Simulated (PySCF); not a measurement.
**C₂H₁₀AlAs: NMR shifts at several levels of theory**


Computed with PySCF 2.14.0, with density-fitted response routines of our own, on a single molecule in the gas phase. Atoms are numbered from 0 throughout.

## 1. Starting geometry

14 atoms, charge 0, multiplicity 1; geometry from: GFN2-xTB. The atoms were then displaced at random by about 0.01 Å, so the start is not that level's minimum.

Bonds of the start (Å): C0–C1 1.53, C1–Al2 1.99, Al2–As3 2.71, C0–H4 1.10, C0–H5 1.13, C0–H6 1.09, C1–H7 1.10, C1–H8 1.10, Al2–H9 1.56, Al2–H10 1.58, As3–H11 1.47, As3–H12 1.43, As3–H13 1.48.

## 2. Relaxing the molecule at PBE0-D3(BJ)/def2-SVP

The job: settings as JSON, then the geometry in Å.

```
{"job": {"xc": "PBE0", "basis": "def2-SVP", "d3": "d3bj", "grid": 1, "shake": 0.01, "kind": "geom"}, "charge": 0, "multiplicity": 1}
C     -1.562290    -0.139520    -0.953130
C     -1.481210    -0.092140     0.576670
Al     0.094630     1.091160     0.882290
As     1.954800    -0.714870     0.085840
H     -2.348700    -0.813840    -1.321280
H     -1.822560     0.885770    -1.339420
H     -0.608440    -0.412810    -1.396820
H     -1.297870    -1.115140     0.929440
H     -2.450610     0.211710     1.010570
H      0.506830     2.083160    -0.249570
H      0.849230     1.360850     2.249390
H      2.566370     0.106860    -0.964460
H      3.070160    -0.506700     0.964000
H      2.522520    -1.959550    -0.481280
```

Run with:

```console
$ OMP_NUM_THREADS=1 python probes_run.py task.json out
```

One launch serves the whole session: the jobs run in the order shown.

Standard output:

```text
step   0  E = -2559.59356950  max force = 0.026469
step   1  E = -2559.60349946  max force = 0.008933
step   2  E = -2559.60662228  max force = 0.009659
step   3  E = -2559.61037567  max force = 0.007679
step   4  E = -2559.61119612  max force = 0.004316
step   5  E = -2559.61197968  max force = 0.002337
step   6  E = -2559.61226916  max force = 0.002897
step   7  E = -2559.61245388  max force = 0.001895
step   8  E = -2559.61250617  max force = 0.001566
step   9  E = -2559.61255002  max force = 0.000754
step  10  E = -2559.61256803  max force = 0.000690
step  11  E = -2559.61257805  max force = 0.000416
optimisation converged
```

Wall time 88 s (1 thread of Arm Neoverse V1, shared host); peak memory 0.51 GiB.

Relaxation path:

```tsv
step	energy from step 0 (eV)	largest force component (eV/Å)
0	0.0000	1.3611
1	-0.2702	0.4594
2	-0.3552	0.4967
3	-0.4573	0.3949
4	-0.4796	0.2219
5	-0.5010	0.1202
6	-0.5088	0.1490
7	-0.5139	0.0974
8	-0.5153	0.0805
9	-0.5165	0.0388
10	-0.5170	0.0355
11	-0.5172	0.0214
```

Close pairs (by a distance rule), those that changed most:

```tsv
bond	before (Å)	after (Å)	change (Å)
As3–H12	1.435	1.511	+0.076
As3–H11	1.467	1.511	+0.044
Al2–H9	1.560	1.605	+0.044
Al2–As3	2.712	2.677	-0.035
As3–H13	1.481	1.512	+0.031
C0–H5	1.126	1.102	-0.024
Al2–H10	1.585	1.603	+0.018
C0–H6	1.087	1.105	+0.018
```

The next job starts from the end point, and lists it.

```tsv
at the end point	value
point group (found at 0.08 Å tolerance)	C1
rotational constants (GHz, main isotopes)	4.780, 1.509, 1.241
dipole moment (D)	3.67
```

## 3. Nuclear shieldings: PBE0/6-31G*

The job: settings as JSON, then the geometry in Å.

```
{"job": {"kind": "nmr", "xc": "PBE0", "basis": "6-31G*", "pop": true}, "charge": 0, "multiplicity": 1}
C     -1.592167    -0.229813    -0.996682
C     -1.360938    -0.002333     0.495899
Al     0.175813     1.166592     0.952203
As     2.102377    -0.447158     0.028606
H     -2.472396    -0.861992    -1.205702
H     -1.740390     0.720662    -1.534842
H     -0.731807    -0.727125    -1.479757
H     -1.257129    -0.968331     1.024294
H     -2.260169     0.461697     0.944797
H      0.509361     2.401800    -0.016128
H      0.706089     1.227307     2.463794
H      2.998789    -0.026080    -1.112923
H      3.196317    -0.929192     0.953023
H      1.719138    -1.801038    -0.524149
```

Level: GIAO PBE0/6-31G* NMR shielding, non-relativistic, gas phase.

Standard output:

```text
coarse grid: 48768 points
cycle   1  E = -2559.6488699443  dE = -8.699e-01  |g| = 4.254e-01  |ddm| = 2.959e+00
cycle   2  E = -2559.6338063224  dE =  1.506e-02  |g| = 4.904e-01  |ddm| = 9.366e-01
cycle   3  E = -2559.6977864671  dE = -6.398e-02  |g| = 4.228e-02  |ddm| = 5.144e-01
cycle   4  E = -2559.6982993147  dE = -5.128e-04  |g| = 1.286e-02  |ddm| = 5.941e-02
cycle   5  E = -2559.6983318944  dE = -3.258e-05  |g| = 3.093e-03  |ddm| = 1.253e-02
cycle   6  E = -2559.6983340918  dE = -2.197e-06  |g| = 8.010e-04  |ddm| = 3.645e-03
final grid: 101104 points
cycle   7  E = -2559.6983415242  dE = -2.028e-08  |g| = 8.617e-04  |ddm| = 1.897e-03
cycle   8  E = -2559.6983414864  dE =  3.778e-08  |g| = 9.562e-04  |ddm| = 1.648e-03
cycle   9  E = -2559.6983417259  dE = -2.395e-07  |g| = 4.308e-05  |ddm| = 8.232e-04
cycle  10  E = -2559.6983417265  dE = -5.957e-10  |g| = 3.821e-06  |ddm| = 5.660e-05
converged SCF energy = -2559.6983417265

GIAO shielding tensors (ppm)
atom      isotropic    diamagn.    paramagn.     s11        s22        s33       span
  0 C      180.182     246.355     -66.173    172.618    175.389    192.539     19.921
  1 C      192.130     242.890     -50.760    181.296    195.500    199.594     18.298
  2 Al     456.670     796.456    -339.785    425.266    442.145    502.599     77.333
  3 As    1899.300    2879.431    -980.131   1879.724   1906.167   1912.009     32.285
  4 H       30.646      29.282       1.364     25.683     28.283     37.971     12.287
  5 H       30.713      29.679       1.034     26.868     28.648     36.622      9.754
  6 H       31.350      31.447      -0.097     26.019     32.472     35.559      9.540
  7 H       31.956      29.763       2.194     29.116     29.595     37.158      8.043
  8 H       31.884      28.783       3.101     26.850     29.988     38.814     11.964
  9 H       27.149      29.047      -1.898     23.898     25.793     31.755      7.857
 10 H       27.109      28.645      -1.536     23.442     25.842     32.042      8.599
 11 H       28.392      28.697      -0.306     21.856     22.590     40.729     18.873
 12 H       28.480      28.275       0.206     21.982     22.500     40.959     18.977
 13 H       28.490      29.868      -1.378     22.030     23.609     39.832     17.802
```

Wall time 10 s (1 thread of Arm Neoverse V1, shared host); peak memory 0.55 GiB.

The references, computed at this level on geometries of the same kind, shield at (ppm): 1H TMS 31.96, 13C TMS 194.1, 27Al AlH4- 535.8, 75As AsH3 2003. Their shielding less the atom's gives the shift. The references are single molecules in the gas phase. Shifts against hydride references such as AlH4− lie on their own scale. Atoms listed in one row are averaged.

```tsv
atoms	environment	σ (ppm)	δ (ppm)
C0	methyl carbon	180.2	14.0
C1	sp3 CH2 bonded to Al	192.1	2.0
H9, H10	hydrogen on an aluminium bonded to C, As	27.13	4.83
H11, H12, H13	hydrogen on an arsenic bonded to Al	28.45	3.51
H4, H5, H6	hydrogen on a methyl carbon	30.90	1.06
H7, H8	hydrogen on an sp3 CH2 bonded to Al	31.92	0.04
Al2	aluminium bonded to C, As, 2 H	456.7	79.1
As3	arsenic bonded to Al, 3 H	1899	104
```

Charges from the same density, by scheme (e):

```tsv
atoms	Mulliken	IAO	Hirshfeld	ESP fit
C0	-0.52	-0.39	-0.10	-0.07
C1	-0.58	-0.60	-0.21	-0.22
Al2	0.36	0.47	0.27	0.54
As3	-0.13	0.27	0.24	0.08
```

Mayer bond orders: C0–C1 1.00, C1–Al2 0.90, Al2–As3 0.29.

## 4. Shielding tensors: PBE0/def2-SVP

Same as in step 3 but for these lines:

```diff
@@ -1,2 +1,2 @@
-{"job": {"kind": "nmr", "xc": "PBE0", "basis": "6-31G*", "pop": true}, "charge": 0, "multiplicity": 1}
+{"job": {"kind": "nmr", "xc": "PBE0", "basis": "def2-SVP", "pop": true}, "charge": 0, "multiplicity": 1}
 C     -1.592167    -0.229813    -0.996682
```

With the program's defaults for keys left out, this is: GIAO PBE0/def2-SVP NMR shielding, non-relativistic, gas phase.

Standard output:

```text
coarse grid: 48768 points
cycle   1  E = -2559.5576916956  dE = -9.045e-01  |g| = 4.042e-01  |ddm| = 3.313e+00
cycle   2  E = -2559.5442529644  dE =  1.344e-02  |g| = 4.701e-01  |ddm| = 9.567e-01
cycle   3  E = -2559.6020279226  dE = -5.777e-02  |g| = 4.315e-02  |ddm| = 5.250e-01
cycle   4  E = -2559.6025612798  dE = -5.334e-04  |g| = 1.377e-02  |ddm| = 6.195e-02
cycle   5  E = -2559.6025960808  dE = -3.480e-05  |g| = 3.149e-03  |ddm| = 1.446e-02
cycle   6  E = -2559.6025981737  dE = -2.093e-06  |g| = 7.007e-04  |ddm| = 4.199e-03
final grid: 101104 points
cycle   7  E = -2559.6025853601  dE = -3.598e-08  |g| = 7.396e-04  |ddm| = 2.061e-03
cycle   8  E = -2559.6025853405  dE =  1.955e-08  |g| = 8.132e-04  |ddm| = 1.580e-03
cycle   9  E = -2559.6025855176  dE = -1.771e-07  |g| = 4.357e-05  |ddm| = 7.802e-04
cycle  10  E = -2559.6025855183  dE = -6.476e-10  |g| = 3.550e-06  |ddm| = 5.694e-05
converged SCF energy = -2559.6025855183

GIAO shielding tensors (ppm)
atom      isotropic    diamagn.    paramagn.     s11        s22        s33       span
  0 C      181.475     243.728     -62.252    174.539    176.695    193.192     18.653
  1 C      192.701     245.226     -52.525    181.778    196.412    199.914     18.137
  2 Al     447.624     795.062    -347.438    420.063    437.345    485.464     65.401
  3 As    1913.025    2877.258    -964.232   1878.039   1924.646   1936.391     58.352
  4 H       30.063      28.148       1.915     25.006     27.406     37.778     12.773
  5 H       30.313      29.527       0.785     26.368     28.082     36.488     10.120
  6 H       30.905      32.183      -1.278     25.564     31.814     35.339      9.775
  7 H       31.490      30.963       0.527     28.555     28.962     36.954      8.399
  8 H       31.297      29.015       2.281     26.305     29.349     38.236     11.932
  9 H       26.971      29.126      -2.155     23.829     25.628     31.456      7.627
 10 H       26.897      28.791      -1.894     23.325     25.628     31.736      8.411
 11 H       27.797      28.451      -0.653     21.319     21.886     40.187     18.868
 12 H       27.860      28.007      -0.147     21.415     21.748     40.415     19.000
 13 H       27.890      29.679      -1.789     21.377     23.005     39.290     17.913
```

It took 13 s on 1 thread of Arm Neoverse V1, shared host; peak memory 0.63 GiB.

In short: δ C0 12.2, C1 1.0, Al2 68.5, As3 75, H9 4.41, H11 3.49 ppm (means over like atoms).

## 5. NMR shieldings: PBE0/def2-TZVP

Same as in step 4 but for these lines:

```diff
@@ -1,2 +1,2 @@
-{"job": {"kind": "nmr", "xc": "PBE0", "basis": "def2-SVP", "pop": true}, "charge": 0, "multiplicity": 1}
+{"job": {"kind": "nmr", "xc": "PBE0", "basis": "def2-TZVP", "pop": true}, "charge": 0, "multiplicity": 1}
 C     -1.592167    -0.229813    -0.996682
```

Method: GIAO PBE0/def2-TZVP NMR shielding, non-relativistic, gas phase.

Standard output:

```text
coarse grid: 48768 points
cycle   1  E = -2559.9911881407  dE = -8.687e-01  |g| = 5.570e-01  |ddm| = 2.566e+00
cycle   2  E = -2559.9679325625  dE =  2.326e-02  |g| = 6.302e-01  |ddm| = 8.584e-01
cycle   3  E = -2560.0477629393  dE = -7.983e-02  |g| = 6.854e-02  |ddm| = 5.069e-01
cycle   4  E = -2560.0489385691  dE = -1.176e-03  |g| = 2.078e-02  |ddm| = 6.523e-02
cycle   5  E = -2560.0490138322  dE = -7.526e-05  |g| = 4.675e-03  |ddm| = 1.569e-02
cycle   6  E = -2560.0490177798  dE = -3.948e-06  |g| = 8.794e-04  |ddm| = 4.077e-03
final grid: 101104 points
cycle   7  E = -2560.0490471721  dE = -8.249e-08  |g| = 9.059e-04  |ddm| = 3.744e-03
cycle   8  E = -2560.0490471489  dE =  2.323e-08  |g| = 1.019e-03  |ddm| = 1.550e-03
cycle   9  E = -2560.0490474028  dE = -2.540e-07  |g| = 6.976e-05  |ddm| = 7.463e-04
cycle  10  E = -2560.0490474040  dE = -1.150e-09  |g| = 6.618e-06  |ddm| = 6.108e-05
cycle  11  E = -2560.0490474040  dE = -1.728e-11  |g| = 2.841e-06  |ddm| = 9.079e-06
converged SCF energy = -2560.0490474040

GIAO shielding tensors (ppm)
atom      isotropic    diamagn.    paramagn.     s11        s22        s33       span
  0 C      174.107     243.902     -69.795    166.777    168.320    187.225     20.448
  1 C      183.926     241.099     -57.173    172.318    188.541    190.918     18.600
  2 Al     409.203     798.021    -388.818    382.550    388.460    456.599     74.049
  3 As    1822.429    2877.139   -1054.710   1806.342   1827.098   1833.847     27.505
  4 H       30.059      28.888       1.171     25.173     27.481     37.524     12.351
  5 H       30.376      29.890       0.486     26.650     28.173     36.304      9.654
  6 H       30.875      31.527      -0.652     25.640     31.804     35.181      9.542
  7 H       31.468      30.258       1.210     28.831     29.113     36.460      7.630
  8 H       31.297      29.019       2.278     26.588     29.576     37.727     11.139
  9 H       26.997      29.183      -2.186     24.040     25.589     31.362      7.322
 10 H       26.889      28.828      -1.939     23.480     25.477     31.711      8.231
 11 H       27.781      27.924      -0.143     21.330     21.956     40.056     18.726
 12 H       27.850      27.581       0.269     21.446     21.826     40.278     18.831
 13 H       27.898      28.834      -0.937     21.437     23.081     39.175     17.737
```

Wall time 28 s (1 thread of Arm Neoverse V1, shared host); peak memory 1.1 GiB.

Key values: δ C0 12.5, C1 2.7, Al2 79.2, As3 113, H9 4.54, H11 3.64 ppm (means over like atoms).

## 6. Nuclear shieldings: PBE0/cc-pVDZ

Same as in step 5 but for these lines:

```diff
@@ -1,2 +1,2 @@
-{"job": {"kind": "nmr", "xc": "PBE0", "basis": "def2-TZVP", "pop": true}, "charge": 0, "multiplicity": 1}
+{"job": {"kind": "nmr", "xc": "PBE0", "basis": "cc-pVDZ", "pop": true}, "charge": 0, "multiplicity": 1}
 C     -1.592167    -0.229813    -0.996682
```

Method: GIAO PBE0/cc-pVDZ NMR shielding, non-relativistic, gas phase.

Standard output:

```text
coarse grid: 48768 points
cycle   1  E = -2559.9359882140  dE = -8.230e-01  |g| = 3.745e-01  |ddm| = 6.278e+00
cycle   2  E = -2559.9206603774  dE =  1.533e-02  |g| = 4.542e-01  |ddm| = 1.649e+00
cycle   3  E = -2559.9799413930  dE = -5.928e-02  |g| = 3.474e-02  |ddm| = 8.451e-01
cycle   4  E = -2559.9803494413  dE = -4.080e-04  |g| = 9.751e-03  |ddm| = 9.951e-02
cycle   5  E = -2559.9803799557  dE = -3.051e-05  |g| = 3.406e-03  |ddm| = 2.571e-02
cycle   6  E = -2559.9803830008  dE = -3.045e-06  |g| = 6.881e-04  |ddm| = 6.808e-03
final grid: 101104 points
cycle   7  E = -2559.9804001709  dE = -3.297e-08  |g| = 7.209e-04  |ddm| = 3.622e-03
cycle   8  E = -2559.9804001465  dE =  2.440e-08  |g| = 8.002e-04  |ddm| = 2.869e-03
cycle   9  E = -2559.9804003175  dE = -1.710e-07  |g| = 4.253e-05  |ddm| = 1.424e-03
cycle  10  E = -2559.9804003181  dE = -6.457e-10  |g| = 3.349e-06  |ddm| = 1.205e-04
converged SCF energy = -2559.9804003181

GIAO shielding tensors (ppm)
atom      isotropic    diamagn.    paramagn.     s11        s22        s33       span
  0 C      182.656     243.585     -60.929    174.984    177.373    195.611     20.627
  1 C      192.937     240.880     -47.943    182.121    196.717    199.973     17.852
  2 Al     465.902     798.529    -332.627    435.194    457.904    504.608     69.415
  3 As    1935.247    2875.637    -940.390   1916.821   1940.739   1948.180     31.359
  4 H       29.942      27.878       2.064     25.034     27.308     37.484     12.449
  5 H       30.156      29.436       0.719     26.296     28.007     36.165      9.869
  6 H       30.701      32.049      -1.347     25.380     31.728     34.996      9.616
  7 H       31.252      30.019       1.233     28.428     28.887     36.441      8.013
  8 H       31.094      28.134       2.959     26.298     29.206     37.778     11.481
  9 H       26.929      29.602      -2.673     23.744     25.501     31.542      7.798
 10 H       26.817      29.124      -2.306     23.189     25.420     31.843      8.654
 11 H       27.809      28.358      -0.549     21.295     21.878     40.255     18.960
 12 H       27.866      27.935      -0.069     21.373     21.746     40.480     19.107
 13 H       27.905      29.473      -1.568     21.362     22.997     39.355     17.994
```

Run time: 13 s. Hardware: 1 thread of Arm Neoverse V1, shared host; peak memory 0.72 GiB.

In short: δ C0 14.1, C1 3.8, Al2 72.7, As3 85, H9 4.42, H11 3.43 ppm (means over like atoms).

## 7. Nuclear shieldings: PBE0/cc-pVTZ

Same as in step 6 but for these lines:

```diff
@@ -1,2 +1,2 @@
-{"job": {"kind": "nmr", "xc": "PBE0", "basis": "cc-pVDZ", "pop": true}, "charge": 0, "multiplicity": 1}
+{"job": {"kind": "nmr", "xc": "PBE0", "basis": "cc-pVTZ", "pop": true}, "charge": 0, "multiplicity": 1}
 C     -1.592167    -0.229813    -0.996682
```

Level: GIAO PBE0/cc-pVTZ NMR shielding, non-relativistic, gas phase.

Standard output:

```text
coarse grid: 48768 points
cycle   1  E = -2560.0376856393  dE = -8.592e-01  |g| = 4.748e-01  |ddm| = 6.670e+00
cycle   2  E = -2560.0164218006  dE =  2.126e-02  |g| = 5.456e-01  |ddm| = 1.709e+00
cycle   3  E = -2560.0906277113  dE = -7.421e-02  |g| = 6.539e-02  |ddm| = 9.660e-01
cycle   4  E = -2560.0916846840  dE = -1.057e-03  |g| = 1.596e-02  |ddm| = 1.240e-01
cycle   5  E = -2560.0917296511  dE = -4.497e-05  |g| = 4.251e-03  |ddm| = 2.554e-02
cycle   6  E = -2560.0917334253  dE = -3.774e-06  |g| = 9.333e-04  |ddm| = 7.527e-03
final grid: 101104 points
cycle   7  E = -2560.0917234925  dE = -4.520e-08  |g| = 1.044e-03  |ddm| = 5.747e-03
cycle   8  E = -2560.0917234122  dE =  8.026e-08  |g| = 1.206e-03  |ddm| = 3.666e-03
cycle   9  E = -2560.0917237820  dE = -3.697e-07  |g| = 5.042e-05  |ddm| = 1.935e-03
cycle  10  E = -2560.0917237827  dE = -7.858e-10  |g| = 6.427e-06  |ddm| = 1.067e-04
converged SCF energy = -2560.0917237827

GIAO shielding tensors (ppm)
atom      isotropic    diamagn.    paramagn.     s11        s22        s33       span
  0 C      174.779     242.072     -67.294    167.320    169.215    187.800     20.479
  1 C      184.883     235.914     -51.032    173.173    189.305    192.169     18.996
  2 Al     410.995     801.959    -390.964    383.886    394.108    454.991     71.105
  3 As    1851.594    2875.972   -1024.377   1839.563   1853.155   1862.063     22.500
  4 H       29.847      28.781       1.066     24.876     27.203     37.461     12.585
  5 H       30.156      29.572       0.584     26.359     27.923     36.186      9.827
  6 H       30.654      30.997      -0.343     25.356     31.537     35.069      9.713
  7 H       31.234      28.975       2.259     28.476     28.837     36.389      7.914
  8 H       31.085      28.179       2.906     26.293     29.268     37.693     11.399
  9 H       27.000      29.295      -2.294     24.029     25.607     31.365      7.336
 10 H       26.883      28.857      -1.974     23.469     25.477     31.704      8.236
 11 H       27.691      28.329      -0.638     21.237     21.837     39.999     18.761
 12 H       27.759      27.943      -0.185     21.364     21.688     40.224     18.861
 13 H       27.801      29.219      -1.418     21.306     22.991     39.105     17.799
```

It took 45 s on 1 thread of Arm Neoverse V1, shared host; peak memory 1.1 GiB.

This run: δ C0 12.5, C1 2.4, Al2 81.7, As3 115, H9 4.35, H11 3.54 ppm (means over like atoms).

## 8. Shielding tensors: PBE0/aug-cc-pVDZ

Same as in step 7 but for these lines:

```diff
@@ -1,2 +1,2 @@
-{"job": {"kind": "nmr", "xc": "PBE0", "basis": "cc-pVTZ", "pop": true}, "charge": 0, "multiplicity": 1}
+{"job": {"kind": "nmr", "xc": "PBE0", "basis": "aug-cc-pVDZ", "pop": true}, "charge": 0, "multiplicity": 1}
 C     -1.592167    -0.229813    -0.996682
```

Level: GIAO PBE0/aug-cc-pVDZ NMR shielding, non-relativistic, gas phase.

Standard output:

```text
coarse grid: 48768 points
cycle   1  E = -2559.9413066026  dE = -8.222e-01  |g| = 3.867e-01  |ddm| = 7.296e+00
cycle   2  E = -2559.9211276417  dE =  2.018e-02  |g| = 4.788e-01  |ddm| = 1.883e+00
cycle   3  E = -2559.9874883056  dE = -6.636e-02  |g| = 3.833e-02  |ddm| = 9.620e-01
cycle   4  E = -2559.9879681250  dE = -4.798e-04  |g| = 1.043e-02  |ddm| = 1.279e-01
cycle   5  E = -2559.9880028295  dE = -3.470e-05  |g| = 3.608e-03  |ddm| = 3.324e-02
cycle   6  E = -2559.9880062867  dE = -3.457e-06  |g| = 7.621e-04  |ddm| = 8.878e-03
final grid: 101104 points
cycle   7  E = -2559.9880277989  dE = -7.984e-08  |g| = 8.246e-04  |ddm| = 1.343e-02
cycle   8  E = -2559.9880277564  dE =  4.253e-08  |g| = 9.337e-04  |ddm| = 3.628e-03
cycle   9  E = -2559.9880279878  dE = -2.314e-07  |g| = 4.635e-05  |ddm| = 1.754e-03
cycle  10  E = -2559.9880279885  dE = -7.176e-10  |g| = 4.843e-06  |ddm| = 1.563e-04
converged SCF energy = -2559.9880279885

GIAO shielding tensors (ppm)
atom      isotropic    diamagn.    paramagn.     s11        s22        s33       span
  0 C      182.712     200.361     -17.649    175.553    177.265    195.319     19.766
  1 C      190.829     208.260     -17.431    180.012    194.949    197.525     17.513
  2 Al     463.251     803.796    -340.545    430.148    456.657    502.949     72.801
  3 As    1919.700    2885.321    -965.621   1893.424   1926.188   1939.487     46.063
  4 H       29.874      28.339       1.535     24.965     27.239     37.419     12.454
  5 H       30.205      26.201       4.005     26.435     28.029     36.152      9.718
  6 H       30.697      26.550       4.146     25.450     31.643     34.997      9.546
  7 H       31.273      26.659       4.614     28.502     28.982     36.334      7.832
  8 H       31.095      28.463       2.632     26.397     29.329     37.558     11.162
  9 H       26.923      28.298      -1.374     23.877     25.535     31.359      7.482
 10 H       26.812      28.195      -1.383     23.311     25.398     31.726      8.415
 11 H       27.736      27.544       0.192     21.270     21.852     40.086     18.816
 12 H       27.784      26.989       0.795     21.335     21.726     40.290     18.955
 13 H       27.832      27.445       0.386     21.314     22.980     39.202     17.888
```

It took 27 s on 1 thread of Arm Neoverse V1, shared host; peak memory 0.93 GiB.

In short: δ C0 12.4, C1 4.3, Al2 77.8, As3 93, H9 4.53, H11 3.61 ppm (means over like atoms).

[end of part 1 of 2]
